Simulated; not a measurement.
# C2H7ClSi: rigid torsion scan, by script

Aim: a rigid torsion scan, for C2H7ClSi, run from a script.

All numbers are computed with the Python package of the program. Level of theory: Hartree-Fock/cc-pVDZ.

**1. The structure**

Bond lengths: C1–Si2 1.793 Å, Si2–C3 1.816 Å, Si2–Cl4 2.046 Å, C1–H5 1.108 Å, C1–H6 1.108 Å, C1–H7 1.122 Å, Si2–H8 1.445 Å, C3–H9 1.095 Å, C3–H10 1.133 Å, C3–H11 1.103 Å. Angles (14 of 18 angles, heavy atoms first): C1–Si2–C3 111.1°, C1–Si2–Cl4 109.7°, C3–Si2–Cl4 106.7°, C1–Si2–H8 111.0°, C3–Si2–H8 109.2°, Cl4–Si2–H8 109.0°, Si2–C1–H5 114.5°, Si2–C1–H6 115.4°, Si2–C1–H7 112.3°, Si2–C3–H9 114.3°, Si2–C3–H10 112.7°, Si2–C3–H11 112.9°, H5–C1–H6 107.0°, H5–C1–H7 103.0°.

The script holds or builds the structure itself.

**2. The script**

The input, c2h7clsi.py:

```python
'''Energy of C2H7ClSi as one group turns about a bond.'''

import logging
import sys

import dft as az
from ase import Atoms

logging.basicConfig(stream=sys.stdout, format='%(name)s: %(message)s')
logger = logging.getLogger('c2h7clsi')
logger.setLevel(logging.INFO)


def main() -> None:
    atoms = Atoms(['C', 'Si', 'C', 'Cl', 'H', 'H', 'H', 'H', 'H', 'H', 'H'], positions=[
        (-0.9125, 1.1921, -0.1598),
        (-0.4199, -0.5315, -0.1479),
        (1.2922, -0.7178, 0.4279),
        (-0.4854, -1.2809, -2.0504),
        (-0.3194, 1.8347, -0.8395),
        (-0.9231, 1.6897, 0.8298),
        (-1.9624, 1.3323, -0.5308),
        (-1.2929, -1.3145, 0.6962),
        (2.0268, -0.1473, -0.1508),
        (1.4394, -0.3445, 1.4878),
        (1.6226, -1.7693, 0.4581),
    ])

    # relax first, so that the scan starts from a minimum
    first = (
        az.Crystal.molecule_from_ase(atoms).calculation()
        .basis(gaussian='cc-pVDZ')
        .functional('hf')
        .relax(force_tolerance=0.02, max_steps=80)
    )
    atoms.positions = first.run(threads=1, backend='cpu').report['positions_ang']

    start = atoms.get_dihedral(2, 1, 0, 4)
    energies = {}
    for turn in range(0, 121, 20):
        turned = atoms.copy()
        turned.set_dihedral(2, 1, 0, 4, start + turn, indices=[0, 4, 5, 6])
        calc = (
            az.Crystal.molecule_from_ase(turned).calculation()
            .basis(gaussian='cc-pVDZ')
            .functional('hf')
        )
        energies[round((start + turn) % 360)] = calc.run(threads=1, backend='cpu').report['free_energy_ev']
    floor = min(energies.values())
    logger.info('dihedral C2-Si1-C0-H4 (deg)   E - E(min) (kJ/mol)')
    for angle, e in sorted(energies.items()):
        logger.info(f'{angle:8d} {96.485332 * (e - floor):14.3f}  ' + '#' * int(30 * (e - floor) / max(max(energies.values()) - floor, 1e-9)))


if __name__ == '__main__':
    main()
```

**3. The input behind the calls**

The engine receives this input (first run):

```yaml
crystal:
  periodic: [false, false, false]
  atoms:
    - { symbol: C, position_ang: [-0.9125, 1.1921, -0.1598] }
    - { symbol: Si, position_ang: [-0.4199, -0.5315, -0.1479] }
    - { symbol: C, position_ang: [1.2922, -0.7178, 0.4279] }
    - { symbol: Cl, position_ang: [-0.4854, -1.2809, -2.0504] }
    - { symbol: H, position_ang: [-0.3194, 1.8347, -0.8395] }
    - { symbol: H, position_ang: [-0.9231, 1.6897, 0.8298] }
    - { symbol: H, position_ang: [-1.9624, 1.3323, -0.5308] }
    - { symbol: H, position_ang: [-1.2929, -1.3145, 0.6962] }
    - { symbol: H, position_ang: [2.0268, -0.1473, -0.1508] }
    - { symbol: H, position_ang: [1.4394, -0.3445, 1.4878] }
    - { symbol: H, position_ang: [1.6226, -1.7693, 0.4581] }
basis:
  gaussian:
    orbitals: cc-pVDZ
hamiltonian:
  xc: hf
relax:
  f_tol: 0.02
  max_steps: 80
```

**4. Running it**

Launch:

```console
$ python c2h7clsi.py
```

Standard output:

```text
c2h7clsi: dihedral C2-Si1-C0-H4 (deg)   E - E(min) (kJ/mol)
c2h7clsi:       57          0.000
c2h7clsi:       77          1.753  #######
c2h7clsi:       97          5.354  ######################
c2h7clsi:      117          7.212  ##############################
c2h7clsi:      137          5.446  ######################
c2h7clsi:      157          1.860  #######
c2h7clsi:      177          0.045
```

Wall time 28 s (1 thread of Arm Neoverse V1, shared host); peak memory 0.27 GiB.

**5. Path of the relaxation of run 0**

Step by step:

| step | E - E(step 1) (eV) | largest force component (eV/Å) |
| --- | --- | --- |
| 1 | 0.0000 | 3.1420 |
| 2 | -0.2576 | 1.2736 |
| 3 | -0.2515 | 0.5217 |
| 4 | -0.2945 | 0.1034 |
| 5 | -0.2959 | 0.0256 |
| 6 | -0.2961 | 0.0060 |

Step 1 is the start. Step 3 was tried and not accepted.

Before: Bond lengths: C1–Si2 1.793 Å, Si2–C3 1.816 Å, Si2–Cl4 2.046 Å, C1–H5 1.108 Å, C1–H6 1.108 Å, C1–H7 1.122 Å, Si2–H8 1.445 Å, C3–H9 1.095 Å, C3–H10 1.133 Å, C3–H11 1.103 Å. Angles (14 of 18 angles, heavy atoms first): C1–Si2–C3 111.1°, C1–Si2–Cl4 109.7°, C3–Si2–Cl4 106.7°, C1–Si2–H8 111.0°, C3–Si2–H8 109.2°, Cl4–Si2–H8 109.0°, Si2–C1–H5 114.5°, Si2–C1–H6 115.4°, Si2–C1–H7 112.3°, Si2–C3–H9 114.3°, Si2–C3–H10 112.7°, Si2–C3–H11 112.9°, H5–C1–H6 107.0°, H5–C1–H7 103.0°.

After: Bond lengths: C1–Si2 1.878 Å, Si2–C3 1.878 Å, Si2–Cl4 2.108 Å, C1–H5 1.093 Å, C1–H6 1.094 Å, C1–H7 1.092 Å, Si2–H8 1.484 Å, C3–H9 1.093 Å, C3–H10 1.094 Å, C3–H11 1.092 Å. Angles (14 of 18 angles, heavy atoms first): C1–Si2–C3 113.2°, C1–Si2–Cl4 107.9°, C3–Si2–Cl4 107.9°, C1–Si2–H8 110.8°, C3–Si2–H8 110.8°, Cl4–Si2–H8 105.9°, Si2–C1–H5 111.0°, Si2–C1–H6 110.2°, Si2–C1–H7 110.7°, Si2–C3–H9 110.9°, Si2–C3–H10 110.2°, Si2–C3–H11 110.7°, H5–C1–H6 108.3°, H5–C1–H7 108.3°.

Run 0 is this relaxation; the runs after it count from 1.

**6. Run by run**

One row for each of the 7 runs:

| run | turn (°) | energy from run 1 (eV) | SCF cycles | CPU time (s) |
| --- | --- | --- | --- | --- |
| 1 | 0 | 0.0000 | 12 | 1.3 |
| 2 | 20 | 0.0182 | 12 | 1.3 |
| 3 | 40 | 0.0555 | 12 | 1.3 |
| 4 | 60 | 0.0747 | 12 | 1.3 |
| 5 | 80 | 0.0564 | 12 | 1.3 |
| 6 | 100 | 0.0193 | 12 | 1.3 |
| 7 | 120 | 0.0005 | 12 | 1.3 |

**7. Summary of results**

| quantity | value |
| --- | --- |
| runs compared | 7 |
| range of energy | 0.075 eV |
| lowest point, turn (°) | 0 |

**Reading.** The lowest point lies at a turn of 0°, the highest 0.075 eV (7.2 kJ/mol) above it at 60°. The grid can miss the true lowest and highest points, and the rest of the molecule is held rigid. Run 0: The relaxation took 4 moves; the largest shift is 0.092 Å, of atom 1 (C). The scan is rigid and the energies are electronic, in a modest basis. With rigid groups the curve can differ much from the relaxed path, the start wasn't checked as a minimum of this torsion, and equivalent turns needn't return to the same energy.
